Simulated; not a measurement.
# OH on a two-dimensional sheet of AlN of the honeycomb type: a line through an energy map, part 4 of 4

Aim: follow the energy of OH on a two-dimensional sheet of AlN of the honeycomb type (8 atoms of substrate and one adsorbate in a 2 × 2 cell) along one coordinate, tilt of the O9-H10 axis from the surface normal, with the other held at height of O9 above the plane of Al1 = 2.39 Å.

DFT PBE+D3(BJ), scalar-relativistic, plane waves, PAW.

## (7) The run at (90°, 2.39 Å)

input.yaml

```yaml
crystal:
  lattice:
    - [6.242170092, 0.0, 0.0]
    - [-3.121085046, 5.4058778744, 0.0]
    - [0.0, 0.0, 18.0]
  atoms:
    - { symbol: Al, position: [0.1666666667, 0.3333333333, 0.2222222222] }
    - { symbol: Al, position: [0.1666666667, 0.8333333333, 0.2222222222] }
    - { symbol: Al, position: [0.6666666667, 0.3333333333, 0.2222222222] }
    - { symbol: Al, position: [0.6666666667, 0.8333333333, 0.2222222222] }
    - { symbol: "N", position: [0.3333333333, 0.1666666667, 0.2222222222] }
    - { symbol: "N", position: [0.3333333333, 0.6666666667, 0.2222222222] }
    - { symbol: "N", position: [0.8333333333, 0.1666666667, 0.2222222222] }
    - { symbol: "N", position: [0.8333333333, 0.6666666667, 0.2222222222] }
    - { symbol: O, position: [0.75, 0.75, 0.355], spin: 1.0 }
    - { symbol: H, position: [0.9102006971, 0.75, 0.355] }
basis:
  ecutwfc: 420
kpoints:
  mp_grid: { grid: [6, 6, 1] }
hamiltonian:
  xc: pbe
  pseudopotentials: { kind: paw, paw: { folder: soft_1 } }
  dispersion: d3bj
scf:
  occupations: { method: gaussian, width: 0.05 }
output:
  forces: true
  eigenvalues: true
  populations: true
magnetization:
  spin_polarized: true
efield:
  axis: 3
  dipole_correction: true
  ramp_width: 0.04
```

Started as:

```console
> dft run input.yaml --threads 1 --pin off --max-ram 3072MiB --backend cpu --events-out ev --progress --plain --runs-dir out
```

Log:

```text
Warning: RAYON_NUM_THREADS=1 ignored (pool sized by the plan → 1); use --threads N
Engine: dft, aarch64-unknown-linux-gnu
Pseudopotentials: kind: paw
Pseudopotential: Al, paw, valence charge 3, recommended cutoff 420 eV (normal), <dir>
Pseudopotential: N, paw, valence charge 5, recommended cutoff 420 eV (normal), <dir>
Pseudopotential: O, paw, valence charge 6, recommended cutoff 420 eV (normal), <dir>
Pseudopotential: H, paw, valence charge 1, recommended cutoff 420 eV (normal), <dir>
Functional definition: PBE
  parameter kappa = 0.804
  parameter beta = 0.06672455060314922
  exchange = pbe_x(kappa = kappa, mu = beta*pi^2/3)
  correlation = pbe_c(beta = beta)
Crystal: 10 atoms, lattice volume = 607.399 Å³
Basis set: ecut = 420 eV, 11905 PW (Γ), exchange–correlation on 90×90×250 points (8 copies of the dense FFT grid, shifted against one another)
Bands: 30, of which v1, the nominal top of the filled ones, is band 20 counted from 1 (19 counted from 0)
Symmetry: 1 space group operations
k-points: 20 of 36 (time reversal used)
Non-local potential: Al, projectors of the file, l = 0: 2, l = 1: 2, l = 2: 1
Non-local potential: N, projectors of the file, l = 0: 2, l = 1: 2, l = 2: 1
Non-local potential: O, projectors of the file, l = 0: 2, l = 1: 2, l = 2: 1
Non-local potential: H, projectors of the file, l = 0: 2, l = 1: 1
PAW form: soft (Blöchl's): semilocal exchange-correlation on the pseudo side does not see the compensation charge
PAW one-centre angular grid: Al, 110 points (default); XC on 64 Gauss nodes
PAW one-centre angular grid: N, 110 points (default); XC on 64 Gauss nodes
PAW one-centre angular grid: O, 110 points (default); XC on 64 Gauss nodes
PAW one-centre angular grid: H, 110 points (default); XC on 64 Gauss nodes
Initial density: superposition of atomic densities (neutral atoms: chi_scale 0, normalization atom)
Starting moments: Σ|m| = 1 μB on 1 of 10 sites
Initial wavefunctions: pseudopotential atomic-orbital guess
Functional: x = pbe(κ = 0.804, μ = 0.2195149727645171), c = pbe(β = 0.06672455060314922)
SCF iter   1: F=—  HF=-4289.814097 eV  |F-HF|=—  |Δ(HF+E_count)|=         —  Δρ=4.19e-2 (↑4.00e-2 ↓4.19e-2)  dr2=5.18e1  dr2_m=4.13e-1  M=1.000 μB ∫|m|=1.071 μB  β_m=1.00  ethr=3.10e-3  p=-0.000 e·Å  D=-3.95e-7 V/Å  ΔV_dip=0.00 eV  dr2_dipole=7.75e-4  V_vac-E_F(+/−)=9.99/9.99 eV  ⟨swp⟩=9.0  Hψ=7174  notcnv=0  defer=12
efield: sawtooth ramp at fractional position 0.7686 (placed from the atoms, in the widest stretch of the axis that holds none; the zero of the levels goes with the place), width 0.0400; the density the first Hamiltonian is built on has a dipole p = -0.000 e·Å; the dipole correction subtracts the counter field D = -3.95e-7 V/Å, which shifts the + side's vacuum level by +0.00 eV against the − side's; the planar-averaged density in the ramp window peaks in size at 1.6e-6 e/Å³
preconditioner: auto → Resta (q_TF=auto, 1.726 Å⁻¹)  ε∞=1.5  [insulator: Δε(μ)=0.221 eV  Ē_g=13.176 eV  σ=0.050 eV  W_gap=1.00  n_scr=50 (ndim 8)  ℏωp=9.2 eV  f_vac=0.665  D(μ)=0.08/eV (n_scr^D=0)  ε∞_Penn≈1.5  vacuum switching on, ρ_ref=1.3e-2 e/Å³]
spin=Collinear: Resta preconditioning applied to the charge; magnetization (m = ρ↑ − ρ↓) channel mixes plain (no charge-response kernel on spin).
SCF iter   2: F=—  HF=-4276.075450 eV  |F-HF|=—  |Δ(HF+E_count)|=    1.37e1  Δρ=1.63e-2 (↑1.27e-2 ↓1.63e-2)  dr2=5.37e0  dr2_m=2.05e-1  M=1.000 μB ∫|m|=1.096 μB  β_m=0.30  ethr=3.10e-3  p=-0.025 e·Å  D=-7.46e-3 V/Å  ΔV_dip=0.13 eV  dr2_dipole=1.07e-1  V_vac-E_F(+/−)=7.63/7.50 eV  ⟨swp⟩=3.8  Hψ=3598  notcnv=0  defer=86  κ⁻¹=1.0e0(r=1)
SCF iter   3: F=—  HF=-4275.084619 eV  |F-HF|=—  |Δ(HF+E_count)|=   9.91e-1  Δρ=9.78e-3 (↑9.66e-3 ↓9.78e-3)  dr2=1.83e0  dr2_m=5.49e-3  M=1.000 μB ∫|m|=1.092 μB  β_m=0.30  ethr=3.10e-3  p=-0.258 e·Å  D=-7.67e-2 V/Å  ΔV_dip=1.38 eV  dr2_dipole=3.30e-2  V_vac-E_F(+/−)=6.81/5.43 eV  ⟨swp⟩=3.3  Hψ=2886  notcnv=0  defer=127  κ⁻¹=1.4e-1(r=2)
SCF iter   4: F=—  HF=-4274.848340 eV  |F-HF|=—  |Δ(HF+E_count)|=   2.36e-1  Δρ=7.39e-3 (↑6.73e-3 ↓7.39e-3)  dr2=5.90e-1  dr2_m=4.21e-2  M=1.000 μB ∫|m|=1.090 μB  β_m=0.30  ethr=3.10e-3  p=-0.192 e·Å  D=-5.73e-2 V/Å  ΔV_dip=1.03 eV  dr2_dipole=2.29e-3  V_vac-E_F(+/−)=6.64/5.61 eV  ⟨swp⟩=2.7  Hψ=1689  notcnv=0  defer=113  κ⁻¹=5.3e-3(r=3)
SCF iter   5: F=—  HF=-4274.741280 eV  |F-HF|=—  |Δ(HF+E_count)|=   1.07e-1  Δρ=2.83e-3 (↑1.76e-3 ↓2.83e-3)  dr2=2.56e-2  dr2_m=2.58e-2  M=1.000 μB ∫|m|=1.092 μB  β_m=0.30  ethr=1.51e-3  p=-0.241 e·Å  D=-7.17e-2 V/Å  ΔV_dip=1.29 eV  dr2_dipole=1.31e-3  V_vac-E_F(+/−)=6.30/5.01 eV  ⟨swp⟩=4.4  Hψ=2614  notcnv=0  defer=108  κ⁻¹=1.6e-4(r=4)
SCF iter   6: F=—  HF=-4274.754477 eV  |F-HF|=—  |Δ(HF+E_count)|=   1.32e-2  Δρ=1.64e-3 (↑1.45e-3 ↓1.64e-3)  dr2=3.17e-3  dr2_m=1.21e-2  M=1.000 μB ∫|m|=1.092 μB  β_m=1.00  ethr=6.57e-5  p=-0.266 e·Å  D=-7.91e-2 V/Å  ΔV_dip=1.42 eV  dr2_dipole=1.37e-5  V_vac-E_F(+/−)=6.27/4.85 eV  ⟨swp⟩=3.1  Hψ=2154  notcnv=0  defer=109  κ⁻¹=4.7e-5(r=5)
SCF iter   7: F=—  HF=-4274.767883 eV  |F-HF|=—  |Δ(HF+E_count)|=   1.34e-2  Δρ=1.67e-3 (↑3.34e-4 ↓1.67e-3)  dr2=1.16e-2  dr2_m=4.03e-3  M=1.000 μB ∫|m|=1.097 μB  β_m=0.30  ethr=8.12e-6  p=-0.264 e·Å  D=-7.87e-2 V/Å  ΔV_dip=1.42 eV  dr2_dipole=5.55e-4  V_vac-E_F(+/−)=6.30/4.88 eV  ⟨swp⟩=2.0  Hψ=1934  notcnv=0  defer=109  κ⁻¹=2.1e-5(r=6)
SCF iter   8: F=—  HF=-4274.772864 eV  |F-HF|=—  |Δ(HF+E_count)|=   4.98e-3  Δρ=2.10e-3 (↑4.69e-4 ↓2.10e-3)  dr2=2.83e-2  dr2_m=4.45e-3  M=1.000 μB ∫|m|=1.096 μB  β_m=1.20  ethr=8.12e-6  p=-0.261 e·Å  D=-7.76e-2 V/Å  ΔV_dip=1.40 eV  dr2_dipole=1.62e-3  V_vac-E_F(+/−)=6.30/4.90 eV  ⟨swp⟩=1.5  Hψ=1456  notcnv=0  defer=109
Mixer restart at iter 8: flushing history
spin-set hold released at iteration 8 (site moments contracting): the magnetisation degrees of freedom join the quasi-Newton model from the next iteration; the mixer history was flushed
SCF iter   9: F=—  HF=-4274.771642 eV  |F-HF|=—  |Δ(HF+E_count)|=   1.22e-3  Δρ=1.43e-3 (↑8.32e-4 ↓1.43e-3)  dr2=1.18e-2  dr2_m=1.65e-3  M=1.000 μB ∫|m|=1.099 μB  β_m=1.20  ethr=8.12e-6  p=-0.284 e·Å  D=-8.46e-2 V/Å  ΔV_dip=1.52 eV  dr2_dipole=2.21e-4  V_vac-E_F(+/−)=6.32/4.80 eV  ⟨swp⟩=2.9  Hψ=2472  notcnv=0  defer=109  κ⁻¹=1.0e0(r=1)
density mixer auto → broyden: gapped, with many states about μ (density of states about μ 0.50 of a free-electron gas's, 50 screened modes)
SCF iter  10: F=—  HF=-4274.771703 eV  |F-HF|=—  |Δ(HF+E_count)|=   6.02e-5  Δρ=8.63e-4 (↑6.73e-4 ↓8.63e-4)  dr2=4.69e-3  dr2_m=7.16e-5  M=1.000 μB ∫|m|=1.098 μB  β_m=1.20  ethr=8.12e-6  p=-0.278 e·Å  D=-8.28e-2 V/Å  ΔV_dip=1.49 eV  dr2_dipole=9.68e-6  V_vac-E_F(+/−)=6.32/4.83 eV  ⟨swp⟩=2.1  Hψ=2216  notcnv=0  defer=107  κ⁻¹=1.6e-2(r=2)
SCF iter  11: F=—  HF=-4274.772063 eV  |F-HF|=—  |Δ(HF+E_count)|=   3.60e-4  Δρ=3.01e-4 (↑3.01e-4 ↓2.62e-4)  dr2=9.77e-4  dr2_m=1.39e-4  M=1.000 μB ∫|m|=1.096 μB  β_m=1.20  ethr=8.12e-6  p=-0.275 e·Å  D=-8.18e-2 V/Å  ΔV_dip=1.47 eV  dr2_dipole=4.04e-5  V_vac-E_F(+/−)=6.32/4.85 eV  ⟨swp⟩=2.0  Hψ=1886  notcnv=0  defer=107  κ⁻¹=5.2e-3(r=3)
SCF iter  12: F=—  HF=-4274.772397 eV  |F-HF|=—  |Δ(HF+E_count)|=   3.35e-4  Δρ=2.02e-4 (↑4.50e-5 ↓2.02e-4)  dr2=2.31e-4  dr2_m=6.28e-5  M=1.000 μB ∫|m|=1.096 μB  β_m=1.20  ethr=2.51e-6  p=-0.278 e·Å  D=-8.28e-2 V/Å  ΔV_dip=1.49 eV  dr2_dipole=1.44e-5  V_vac-E_F(+/−)=6.32/4.83 eV  ⟨swp⟩=2.0  Hψ=1881  notcnv=0  defer=107  κ⁻¹=2.8e-3(r=4)
SCF iter  13: F=—  HF=-4274.772405 eV  |F-HF|=—  |Δ(HF+E_count)|=   7.88e-6  Δρ=4.19e-5 (↑3.05e-5 ↓4.19e-5)  dr2=1.48e-5  dr2_m=5.38e-7  M=1.000 μB ∫|m|=1.096 μB  β_m=1.20  ethr=5.93e-7  p=-0.276 e·Å  D=-8.23e-2 V/Å  ΔV_dip=1.48 eV  dr2_dipole=3.15e-8  V_vac-E_F(+/−)=6.32/4.84 eV  ⟨swp⟩=2.0  Hψ=1665  notcnv=0  defer=107  κ⁻¹=1.2e-4(r=5)
SCF iter  14: F=—  HF=-4274.772316 eV  |F-HF|=—  |Δ(HF+E_count)|=   8.88e-5  Δρ=1.87e-5 (↑1.87e-5 ↓1.87e-5)  dr2=4.86e-6  dr2_m=2.57e-7  M=1.000 μB ∫|m|=1.096 μB  β_m=1.20  ethr=3.79e-8  p=-0.276 e·Å  D=-8.23e-2 V/Å  ΔV_dip=1.48 eV  dr2_dipole=2.24e-8  V_vac-E_F(+/−)=6.32/4.84 eV  ⟨swp⟩=2.1  Hψ=1727  notcnv=0  defer=107  κ⁻¹=3.5e-5(r=6)
SCF iter  15: F=—  HF=-4274.772331 eV  |F-HF|=—  |Δ(HF+E_count)|=   1.43e-5  Δρ=4.73e-6 (↑3.39e-6 ↓4.73e-6)  dr2=3.26e-7  dr2_m=1.94e-8  M=1.000 μB ∫|m|=1.096 μB  β_m=1.20  ethr=1.25e-8  p=-0.276 e·Å  D=-8.23e-2 V/Å  ΔV_dip=1.48 eV  dr2_dipole=5.72e-9  V_vac-E_F(+/−)=6.32/4.84 eV  ⟨swp⟩=2.0  Hψ=1873  notcnv=0  defer=107  κ⁻¹=6.3e-6(r=7)
SCF iter  16: F=—  HF=-4274.772331 eV  |F-HF|=—  |Δ(HF+E_count)|=   3.15e-7  Δρ=2.15e-6 (↑1.55e-6 ↓2.15e-6)  dr2=7.93e-8  dr2_m=3.39e-9  M=1.000 μB ∫|m|=1.096 μB  β_m=1.20  ethr=2.56e-10  p=-0.276 e·Å  D=-8.23e-2 V/Å  ΔV_dip=1.48 eV  dr2_dipole=1.13e-9  V_vac-E_F(+/−)=6.32/4.84 eV  ⟨swp⟩=19.9  Hψ=8218  notcnv=0  κ⁻¹=4.9e-7(r=8)
SCF iter  17: F=-4274.772331 eV  HF=-4274.772331 eV  |F-HF|=8.90e-9  |Δ(HF+E_count)|=   3.11e-8  Δρ=8.27e-7 (↑4.66e-7 ↓8.27e-7)  dr2=5.75e-9  dr2_m=8.76e-10  M=1.000 μB ∫|m|=1.096 μB  ethr=2.03e-10  p=-0.276 e·Å  D=-8.23e-2 V/Å  ΔV_dip=1.48 eV  dr2_dipole=2.92e-10  V_vac-E_F(+/−)=6.32/4.84 eV  ⟨swp⟩=6.7  Hψ=4329  notcnv=0
SCF 1 converged in 17 iterations: F = -4274.772331 eV  dr2 = 5.75e-9
this state was not tested for a lower state beside it, because the mixer in use, unlike msr1, does not test its closes by its own steps (another_mixer; see scf.mixing.algorithm and scf.lower_state_search)
SCF converged after 17 iterations
Magnetization: 1.0000 μB (20.0000 up, 19.0000 down)
Absolute magnetization: 1.0965 μB (∫|ρ↑−ρ↓|, with the PAW one-centre terms)
Spin contamination: 0.0043 ħ² per cell (⟨S²⟩ above its minimum at these occupations)
Per-site moments (μB) at R_I (Å): [(7.785864651873378e-5, 0.7433082074342695), (0.0003012972787961502, 0.7433082074342697), (3.3761401943707834e-5, 0.7433082074342697), (-0.0009753988593270874, 0.74330820743427), (0.007789092239961495, 0.7433082074342695), (0.00828642156752731, 0.7433082074342697), (0.008836045181218988, 0.7433082074342697), (0.2071794464267845, 0.74330820743427), (0.2467174693491602, 0.412500000064008), (-0.003536325746336404, 0.412500000064008)]
Free energy (F): -4274.772331 eV
Harris-Foulkes:  -4274.772331 eV  (|F-HF|=8.90e-9)
Internal energy: -4274.772331 eV  (E = F + TS)
E sigma→0 (E₀):  -4274.772331 eV
Fermi energy:    -3.643496 eV
Dipole field:    D = -0.082324 V/Å  (p = -0.276338 e·Å, saw-weighted, corrected)
Work function:   Φ+ = 6.3174 eV   Φ− = 4.8356 eV
Levels:          The Fermi level and band energies are counted from a zero that moves with the ramp; work functions are not
--- Per-component energies (eV) ---
  E_band       = -357.403054
  E_kinetic    = 790.414634
  E_local      = -9779.097060  (includes V_loc(G=0)·N_el)
  E_nonlocal   = 234.134036
  E_hartree    = 4528.759217
  E_xc         = -467.928074
  E_vxc        = -518.394853  (∫ρ·V_xc dr)
  E_paw        = -2554.108139  (= ΣΔE_a)
  E_vpaw       = -139.543355  (= ΣTr[D̂ρ^β])
  E_aug_tail   = 0.003233  (compensation charges beyond the density's cutoff)
  E_efield     = 0.011375  (sawtooth field / dipole correction)
  E_vefield    = -2.436689  (∫n·V_field dr)
  E_ewald      = 2973.902105
  E_disp       = -0.863658  (pairwise vdW)
  E_smearing   = -0.000000  (= −TS)
  E_closure    = -0.000000  (closes the sum)
  Σ components = -4274.772331   (vs F -4274.772331, Δ=0.00e0)
--- Forces (eV/Å), atoms counted from 1 ---
  atom   1  Al    -0.10445820     0.00906031     0.21114264
  atom   2  Al     0.74722591     0.37602966    -0.01037527
  atom   3  Al     0.06635497    -0.75035054     0.32004729
  atom   4  Al    -0.40344925     0.34944936     1.54447103
  atom   5  N     -0.02774422    -0.05432226    -0.18446337
  atom   6  N     -0.25282994    -0.03842962    -0.33127406
  atom   7  N     -0.09392837     0.26351941    -0.43788729
  atom   8  N      0.18774858    -0.12020253    -0.39184968
  atom   9  O      0.91455682    -0.13226485    -1.04419795
  atom  10  H     -1.03344495     0.09751308     0.32438596
  max |Σ_I F_I| component: 3.13e-5 eV/Å
--- Band table (eV; the first three rows and the last of 40) ---
  k-point 0 ↑: bands = ["-21.7476", "-17.9547", "-16.7964", "-16.3068", "-16.2350", "-9.2244", "-9.0685", "-8.7882", "-8.3835", "-7.0036", "-5.8004", "-5.7140", "-5.5996", "-5.4442", "-4.8591", "-4.8137", "-4.7935", "-4.5666", "-4.2534", "-4.1558", "-0.9646", "0.8706", "1.3162", "1.4515", "1.5927", "1.8109", "2.0698", "2.2052", "2.5495", "2.7819"]
  k-point 1 ↑: bands = ["-21.7475", "-17.8935", "-16.8317", "-16.3568", "-16.2668", "-9.1258", "-8.8714", "-8.6130", "-8.3590", "-6.9676", "-5.9717", "-5.8562", "-5.6481", "-5.5175", "-5.1786", "-4.8650", "-4.8553", "-4.5934", "-4.3502", "-4.1688", "-0.7111", "0.9690", "1.4511", "1.5721", "1.6782", "1.9286", "2.0600", "2.4646", "2.7629", "2.9775"]
  k-point 2 ↑: bands = ["-21.7472", "-17.7361", "-16.9525", "-16.4776", "-16.2902", "-8.9224", "-8.4270", "-8.2774", "-8.0551", "-6.8953", "-6.5460", "-6.2872", "-6.0137", "-5.6085", "-5.4595", "-4.9940", "-4.9667", "-4.6607", "-4.4743", "-4.1960", "-0.1305", "1.1498", "1.3670", "1.7826", "1.8774", "2.0943", "2.3722", "2.9292", "3.2218", "3.4723"]
  k-point 19 ↓: bands = ["-20.7701", "-17.3420", "-17.0057", "-16.5024", "-16.2493", "-8.5125", "-8.2279", "-7.9594", "-7.2431", "-6.9665", "-6.7139", "-6.5529", "-5.8833", "-5.3874", "-5.3212", "-5.0311", "-4.6930", "-4.5062", "-4.0315", "-3.1936", "0.5536", "0.7720", "1.5261", "1.9262", "2.0153", "2.3745", "2.8697", "2.9780", "3.0193", "3.5637"]
--- Löwdin populations: 10 sites ---
  site symbol       q [e]    m [muB]
     0     Al      1.8188    -0.0003
     1     Al      1.8327    -0.0002
     2     Al      1.8115    -0.0043
     3     Al      1.8089    -0.0138
     4      N      6.0781     0.0141
     5      N      6.0777     0.0140
     6      N      6.0782     0.0148
     7      N      5.9791     0.3108
     8      O      6.5223     0.6832
     9      H      0.6135    -0.0166
  spilling = 0.009723 (of n_electrons = 39.000000)
```

It took 2 min on 1 thread of Arm Neoverse V2, shared host; peak memory 0.99 GiB.

Read from this run: gap on the mesh 0.77 eV; ionisation potential 6.70 eV (top face), 5.22 eV (bottom face); electron affinity 5.93 eV (top face), 4.45 eV (bottom face); dipole along +c -0.276 e·Å per cell.

## (8) Results

This closing draws on all 4 parts.

```
tilt of the O9-H10 axis from the surface normal (°)  step  energy (eV)  slope (eV per °)  band gap on the k-mesh (eV)  dipole moment (e·Å)
                                                  0     –         0.34            −0.006                         0.27               −0.087
                                                 15     3         0.24            −0.007                         0.45               −0.082
                                                 30     4         0.14            −0.006                         0.61               −0.096
                                                 45     5         0.06            −0.005                         0.74               −0.128
                                                 60     –        0.008            −0.002                         0.82               −0.173
                                                 75     6         0.00             0.001                         0.82               −0.225
                                                 90     7         0.05             0.006                         0.77               −0.276
```

Energies count from the lowest point of the line. Rows without a step come from runs not printed here or follow by symmetry. Slopes come from the forces (and the stress, where the cell changes), not from differences of energies.

What this shows: Of the points computed the energy is lowest at 75°. Energies and slopes round the minimum, fitted together, put the minimum at 69.7°, with a curvature of about 0.00026 eV per °². The highest point computed, at 0°, lies 0.34 eV above the lowest. This is one cut through a surface in two coordinates; the map's lowest point lies off it.

These are semilocal Kohn-Sham gaps, which aren't the measured quantity. Such gaps usually fall short of the measured ones.
